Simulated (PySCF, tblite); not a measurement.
# C3H11BNP: geometry, infrared bands and NMR shifts

What infrared bands and NMR shifts should C3H11BNP (`C=CC[B@@H-](N)[PH3+]`) show?

Programs: tblite 0.8.0 and PySCF 2.14.0, with density-fitted response routines of our own. Each step states its level of theory. These are calculated values for one molecule in the gas phase, unless marked as measured. Atoms are numbered from 0 throughout.

### 1 Starting geometry

17 atoms, charge 0, multiplicity 1; geometry from: force field or distance geometry start.

Bonds of the start (Å): C0–C1 1.34, C1–C2 1.50, C2–B3 1.58, B3–N4 1.49, B3–P5 1.92, C0–H6 1.08, C0–H7 1.08, C1–H8 1.08, C2–H9 1.10, C2–H10 1.11, B3–H11 1.22, N4–H12 1.02, N4–H13 1.02, P5–H14 1.41, P5–H15 1.39, P5–H16 1.41.

### 2 Relaxing the molecule with GFN2-xTB

What the job is given:

```
{"job": {"kind": "relax", "xc": "GFN2-xTB", "basis": "xTB"}, "charge": 0, "multiplicity": 1}
C      2.502400    -0.246200    -0.674600
C      1.704900     0.350300     0.226500
C      0.579200    -0.378800     0.892000
B     -0.834200     0.285400     0.642800
N     -0.865100     1.452400    -0.286400
P     -2.105800    -0.985200    -0.032600
H      3.318900     0.283200    -1.148500
H      2.344100    -1.271400    -0.977200
H      1.909300     1.372400     0.511500
H      0.784900    -0.379700     1.975900
H      0.550800    -1.435900     0.564600
H     -1.276800     0.677300     1.706100
H     -0.069800     1.557600    -0.914200
H     -1.294600     2.303500     0.071100
H     -2.090000    -0.802300    -1.433400
H     -1.810600    -2.272800     0.398400
H     -3.354700    -0.497700     0.416500
```

Launch:

```bash
OMP_NUM_THREADS=1 python probes_run.py task.json out
```

One launch serves the whole session: the jobs run in the order shown.

Output:

```text
step      E/eV     max force
  0    -506.63181    2.271
  1    -506.82731    1.378
  2    -507.05713    1.158
  3    -507.22071    1.103
  4    -507.34106    0.540
  5    -507.37202    0.438
  6    -507.41221    0.525
  7    -507.44182    0.598
  8    -507.48042    0.596
  9    -507.50516    0.576
 10    -507.53001    0.615
 11    -507.55560    0.632
 12    -507.60103    0.642
 13    -507.68074    1.800
 14    -507.70554    2.413
 15    -507.77637    1.401
 16    -507.84408    0.436
 17    -507.90376    0.670
 18    -507.94438    0.621
 19    -507.97493    0.418
 20    -508.00986    0.334
 21    -508.03555    0.406
 22    -508.05275    0.352
 23    -508.06729    0.366
 24    -508.08295    0.341
 25    -508.09742    0.282
 26    -508.10908    0.276
 27    -508.11819    0.198
 28    -508.12495    0.224
 29    -508.13006    0.171
 30    -508.13354    0.125
 31    -508.13521    0.091
 32    -508.13624    0.078
 33    -508.13755    0.077
 34    -508.13918    0.086
 35    -508.14048    0.088
 36    -508.14151    0.084
 37    -508.14257    0.089
 38    -508.14392    0.109
 39    -508.14538    0.087
 40    -508.14670    0.104
 41    -508.14780    0.098
 42    -508.14885    0.090
 43    -508.14983    0.108
 44    -508.15058    0.084
 45    -508.15118    0.053
 46    -508.15177    0.050
 47    -508.15238    0.049
 48    -508.15298    0.066
 49    -508.15357    0.062
 50    -508.15427    0.082
 51    -508.15516    0.085
 52    -508.15612    0.101
 53    -508.15694    0.089
 54    -508.15763    0.068
 55    -508.15838    0.089
 56    -508.15924    0.076
 57    -508.16008    0.069
 58    -508.16077    0.058
 59    -508.16135    0.062
 60    -508.16196    0.070
 61    -508.16264    0.080
 62    -508.16339    0.083
 63    -508.16407    0.065
 64    -508.16481    0.062
 65    -508.16587    0.087
 66    -508.16737    0.108
 67    -508.16926    0.138
 68    -508.17137    0.155
 69    -508.17295    0.141
 70    -508.17518    0.134
 71    -508.17698    0.118
 72    -508.17912    0.104
 73    -508.18018    0.108
 74    -508.18186    0.104
 75    -508.18312    0.071
 76    -508.18396    0.064
 77    -508.18447    0.058
 78    -508.18510    0.060
 79    -508.18570    0.064
 80    -508.18635    0.075
 81    -508.18702    0.072
 82    -508.18780    0.096
 83    -508.18858    0.109
 84    -508.18989    0.101
 85    -508.19109    0.094
 86    -508.19203    0.066
 87    -508.19252    0.076
 88    -508.19281    0.043
 89    -508.19309    0.040
 90    -508.19343    0.040
 91    -508.19366    0.038
 92    -508.19390    0.042
 93    -508.19416    0.044
 94    -508.19458    0.061
 95    -508.19518    0.068
 96    -508.19576    0.046
 97    -508.19607    0.036
 98    -508.19622    0.030
 99    -508.19636    0.026
100    -508.19655    0.031
101    -508.19684    0.042
102    -508.19715    0.039
103    -508.19745    0.040
104    -508.19774    0.039
105    -508.19807    0.046
106    -508.19853    0.066
107    -508.19930    0.095
108    -508.20053    0.113
109    -508.20227    0.110
110    -508.20405    0.138
111    -508.20597    0.077
112    -508.20732    0.092
113    -508.20892    0.082
114    -508.20992    0.064
115    -508.21059    0.053
116    -508.21084    0.092
117    -508.21141    0.049
118    -508.21198    0.050
119    -508.21285    0.048
120    -508.21317    0.050
121    -508.21345    0.052
122    -508.21371    0.044
123    -508.21399    0.046
124    -508.21427    0.042
125    -508.21468    0.058
126    -508.21521    0.070
127    -508.21566    0.079
128    -508.21655    0.084
129    -508.21757    0.182
130    -508.22090    0.109
131    -508.22319    0.171
132    -508.22753    0.343
133    -508.22948    0.199
134    -508.23207    0.203
135    -508.23331    0.130
136    -508.23453    0.080
137    -508.23527    0.071
138    -508.23567    0.054
139    -508.23609    0.047
140    -508.23660    0.046
141    -508.23741    0.050
142    -508.23789    0.045
143    -508.23822    0.025
144    -508.23845    0.032
145    -508.23856    0.038
146    -508.23866    0.041
147    -508.23881    0.030
148    -508.23898    0.021
149    -508.23910    0.019
150    -508.23917    0.022
151    -508.23923    0.024
152    -508.23931    0.028
153    -508.23945    0.027
154    -508.23967    0.032
155    -508.24002    0.040
156    -508.24054    0.041
157    -508.24124    0.064
158    -508.24211    0.085
159    -508.24315    0.098
160    -508.24395    0.103
161    -508.24544    0.092
162    -508.24653    0.082
163    -508.24726    0.085
164    -508.24767    0.066
165    -508.24794    0.030
166    -508.24814    0.028
167    -508.24833    0.015
168    -508.24836    0.013
169    -508.24839    0.010
170    -508.24840    0.008
```

Along the way: (not every step is listed)

```
step  energy from step 0 (eV)  largest force (eV/Å)
   0                   0.0000                2.2709
   1                  -0.1955                1.3779
   2                  -0.4253                1.1577
   3                  -0.5889                1.1029
   4                  -0.7093                0.5397
   5                  -0.7402                0.4382
   6                  -0.7804                0.5253
   7                  -0.8100                0.5984
   8                  -0.8486                0.5961
  23                  -1.4355                0.3658
  38                  -1.5121                0.1093
  53                  -1.5251                0.0894
  68                  -1.5396                0.1545
  83                  -1.5568                0.1093
  98                  -1.5644                0.0303
 113                  -1.5771                0.0815
 128                  -1.5847                0.0838
 143                  -1.6064                0.0251
 158                  -1.6103                0.0850
 165                  -1.6161                0.0301
 166                  -1.6163                0.0281
 167                  -1.6165                0.0149
 168                  -1.6166                0.0129
 169                  -1.6166                0.0105
 170                  -1.6166                0.0082
```

Distances of close pairs at the start and the end, largest changes first:

```
  bond  before (Å)  after (Å)  change (Å)
 B3–P5       1.920      4.024      +2.104
 B3–N4       1.492      1.379      -0.114
B3–H11       1.217      1.173      -0.044
P5–H16       1.414      1.385      -0.029
P5–H14       1.413      1.388      -0.025
 C0–C1       1.343      1.322      -0.021
 C2–B3       1.581      1.600      +0.018
C2–H10       1.107      1.095      -0.012
```

The final coordinates are the input of the step that follows.

### 3 Vibrational analysis with GFN2-xTB

What the job is given:

```
{"job": {"kind": "ir", "xc": "GFN2-xTB", "basis": "xTB"}, "charge": 0, "multiplicity": 1}
C      1.754652    -0.448696    -0.827779
C      1.788604     0.271412     0.280110
C      0.847800     0.110985     1.425413
B     -0.403001     1.105956     1.352413
N     -0.792344     1.600234     0.125868
P     -1.625021    -2.023366    -0.863206
H      2.430847    -0.278294    -1.649348
H      1.047057    -1.257430    -0.950418
H      2.506712     1.077433     0.375915
H      1.387911     0.239148     2.364801
H      0.452500    -0.909862     1.421610
H     -1.022320     1.387039     2.307833
H     -0.289564     1.379389    -0.720340
H     -1.574194     2.214680    -0.026586
H     -1.676639    -1.026578    -1.827552
H     -2.974991    -2.307132    -1.011682
H     -1.865007    -1.122890     0.161423
```

Output:

```text
mode    cm-1     km/mol
  1      15.0      0.90
  2      35.0      4.91
  3      44.1      6.17
  4      64.6      4.39
  5      83.2      7.29
  6      96.2      4.98
  7     128.8      7.84
  8     147.1     13.62
  9     208.1      1.05
 10     399.9      4.56
 11     418.3      2.41
 12     515.6      1.86
 13     634.0    219.64
 14     658.8     13.95
 15     774.7      5.21
 16     816.9      5.99
 17     838.5     49.88
 18     882.8      9.79
 19     886.2     24.48
 20     975.9     15.71
 21    1022.8     10.65
 22    1058.4     21.00
 23    1087.1     79.52
 24    1135.5      7.84
 25    1153.3      4.35
 26    1155.6      6.36
 27    1192.1      3.38
 28    1235.2     56.53
 29    1294.2      7.71
 30    1371.8    116.67
 31    1409.4      9.46
 32    1467.5      5.62
 33    1535.8    103.28
 34    1708.6     27.27
 35    2283.2     74.78
 36    2383.6    152.17
 37    2399.3    136.94
 38    2613.3    188.77
 39    2943.4     45.69
 40    2983.8     47.94
 41    3035.8     31.30
 42    3052.4    102.09
 43    3106.2     75.77
 44    3452.4      1.09
 45    3510.0      0.05
```

The strongest bands and the atoms that carry them (share of the mass-weighted mode):

| cm⁻¹ | km/mol | atoms |
| --- | --- | --- |
| 634 | 219.6 | H13 40 %, H12 30 %, N4 20 % |
| 1087 | 79.5 | H11 49 %, B3 19 %, N4 14 % |
| 1372 | 116.7 | B3 55 %, N4 14 %, H13 13 % |
| 1536 | 103.3 | H12 37 %, H13 34 %, N4 21 % |
| 2384 | 152.2 | H15 52 %, H14 45 % |
| 2399 | 136.9 | H16 74 %, H14 12 %, H15 11 % |
| 2613 | 188.8 | H11 92 % |
| 3052 | 102.1 | H7 81 % |


### 4 Nuclear shieldings: PBE0/pcSseg-1

The job, as its differences from that of step 3:

```diff
@@ -1,2 +1,2 @@
-{"job": {"kind": "ir", "xc": "GFN2-xTB", "basis": "xTB"}, "charge": 0, "multiplicity": 1}
+{"job": {"kind": "nmr", "xc": "PBE0", "basis": "pcSseg-1"}, "charge": 0, "multiplicity": 1}
 C      1.754652    -0.448696    -0.827779
```

Method: GIAO PBE0/pcSseg-1 NMR shielding, non-relativistic, gas phase.

Output:

```text
coarse grid: 13856 points
cycle   1  E = -541.3846989136  dE =  3.124e-01  |g| = 4.596e-01  |ddm| = 3.390e+00
cycle   2  E = -541.3804261927  dE =  4.273e-03  |g| = 4.999e-01  |ddm| = 7.957e-01
cycle   3  E = -541.4394463966  dE = -5.902e-02  |g| = 6.110e-02  |ddm| = 4.079e-01
cycle   4  E = -541.4401770224  dE = -7.306e-04  |g| = 2.701e-02  |ddm| = 6.227e-02
cycle   5  E = -541.4403370611  dE = -1.600e-04  |g| = 5.230e-03  |ddm| = 1.967e-02
cycle   6  E = -541.4403433740  dE = -6.313e-06  |g| = 1.639e-03  |ddm| = 6.229e-03
final grid: 126848 points
cycle   7  E = -541.4720068183  dE = -3.757e-05  |g| = 8.462e-03  |ddm| = 3.109e-02
cycle   8  E = -541.4720008488  dE =  5.969e-06  |g| = 1.006e-02  |ddm| = 1.414e-02
cycle   9  E = -541.4720241233  dE = -2.327e-05  |g| = 1.081e-03  |ddm| = 7.229e-03
cycle  10  E = -541.4720243988  dE = -2.755e-07  |g| = 2.085e-04  |ddm| = 9.528e-04
cycle  11  E = -541.4720244078  dE = -8.952e-09  |g| = 7.758e-05  |ddm| = 2.208e-04
cycle  12  E = -541.4720244091  dE = -1.264e-09  |g| = 2.980e-05  |ddm| = 7.593e-05
cycle  13  E = -541.4720244093  dE = -2.135e-10  |g| = 6.202e-06  |ddm| = 2.661e-05
converged SCF energy = -541.4720244093

GIAO shielding tensors (ppm)
atom      isotropic    diamagn.    paramagn.     s11        s22        s33       span
  0 C       66.343     257.755    -191.413    -44.833     87.022    156.838    201.671
  1 C       40.357     258.951    -218.594    -82.064     39.422    163.713    245.777
  2 C      155.930     252.095     -96.164    141.846    150.994    174.952     33.106
  3 B       61.486     195.184    -133.698     17.447     40.608    126.404    108.957
  4 N      144.012     320.285    -176.273     36.177    170.078    225.783    189.606
  5 P      594.943     967.892    -372.948    541.358    620.360    623.112     81.754
  6 H       26.390      30.663      -4.273     23.819     25.751     29.601      5.782
  7 H       26.175      33.785      -7.610     22.944     27.002     28.578      5.634
  8 H       25.659      31.650      -5.992     23.409     26.325     27.241      3.832
  9 H       29.531      30.524      -0.994     25.329     28.059     35.204      9.875
 10 H       29.853      33.032      -3.179     26.331     29.543     33.683      7.352
 11 H       26.583      30.484      -3.900     25.260     27.040     27.449      2.189
 12 H       27.237      34.706      -7.469     23.439     27.531     30.740      7.301
 13 H       27.184      30.844      -3.660     23.330     24.141     34.080     10.750
 14 H       30.376      32.099      -1.722     25.216     29.179     36.734     11.518
 15 H       30.058      29.830       0.228     25.377     26.092     38.705     13.328
 16 H       30.087      32.894      -2.807     24.241     27.960     38.060     13.819
```

It took 63 s on 1 thread of Intel Xeon at 2.50GHz, shared host; peak memory 0.75 GiB.

Shifts follow as δ = σ(reference) − σ, with reference shieldings (ppm) from runs at the same level and on the same kind of geometry: 1H TMS 31.72, 13C TMS 186.9, 15N NH3 267.7, 31P H3PO4 318.4, 11B BF3·OEt2 100.1. The references are single molecules in the gas phase, so shifts against H2O, NH3, PH3, H3PO4 or CFCl3 are not on the usual liquid scales and can be off by tens of ppm. Each atom is listed at this fixed geometry, with no averaging over motion; a spectrum would average atoms that exchange fast.

```
atoms  σ (ppm)  δ (ppm)
   C1     40.4    146.6
   C0     66.3    120.6
   C2    155.9     31.0
   H8    25.66     6.06
   H7    26.17     5.54
   H6    26.39     5.33
  H11    26.58     5.13
  H13    27.18     4.53
  H12    27.24     4.48
   H9    29.53     2.19
  H10    29.85     1.86
  H15    30.06     1.66
  H16    30.09     1.63
  H14    30.38     1.34
   B3     61.5     38.6
   N4    144.0    123.7
   P5    594.9   -276.6
```

Charges from the same density, by scheme (e):

```csv
atoms,Mulliken,IAO,Hirshfeld,ESP fit
C0,-0.20,-0.35,-0.12,-0.51
C1,-0.26,-0.11,-0.03,-0.01
C2,-0.37,-0.41,-0.14,-0.38
B3,0.27,0.13,0.13,0.53
N4,-0.44,-0.52,-0.23,-0.99
P5,-0.13,0.02,0.05,-0.26
```

Mayer bond orders: C0–C1 1.96, C1–C2 1.05, C2–B3 0.94, B3–N4 1.40, B3–P5 0.00.

### 5 What came out

```
                                   quantity                                                                 value
  strongest single infrared mode (GFN2-xTB)                                                  634 cm⁻¹, 220 km/mol
               zero-point energy (GFN2-xTB)                                                         83.2 kcal/mol
     13C shifts against TMS (PBE0/pcSseg-1)                                                146.6, 120.6, 31.0 ppm
      1H shifts against TMS (PBE0/pcSseg-1)  6.06, 5.54, 5.33, 5.13, 4.53, 4.48, 2.19, 1.86, 1.66, 1.63, 1.34 ppm
11B shifts against BF3·OEt2 (PBE0/pcSseg-1)                                                              38.6 ppm
     15N shifts against NH3 (PBE0/pcSseg-1)                                                             123.7 ppm
   31P shifts against H3PO4 (PBE0/pcSseg-1)                                                            -276.6 ppm
```

The optimisation took 170 steps and gained 1.617 eV; among the close pairs (by a distance rule), B3–P5 changed most, from 1.920 to 4.024 Å. All 45 modes are real, so the xTB geometry is a minimum. The strongest single mode, at 634 cm⁻¹, is carried by H13, H12, N4. GFN2-xTB is a fitted tight-binding method: band positions and strengths are rough. Its intensities can rank the bands wrongly. The structure rearranged or came apart on optimisation; the results belong to the end geometry, not to the formula as drawn. Shifts at one fixed geometry are not the observed spectrum, which averages over the motion. At PBE0/pcSseg-1: The largest span, 246 ppm, is at C1, where the paramagnetic term is -219 ppm.
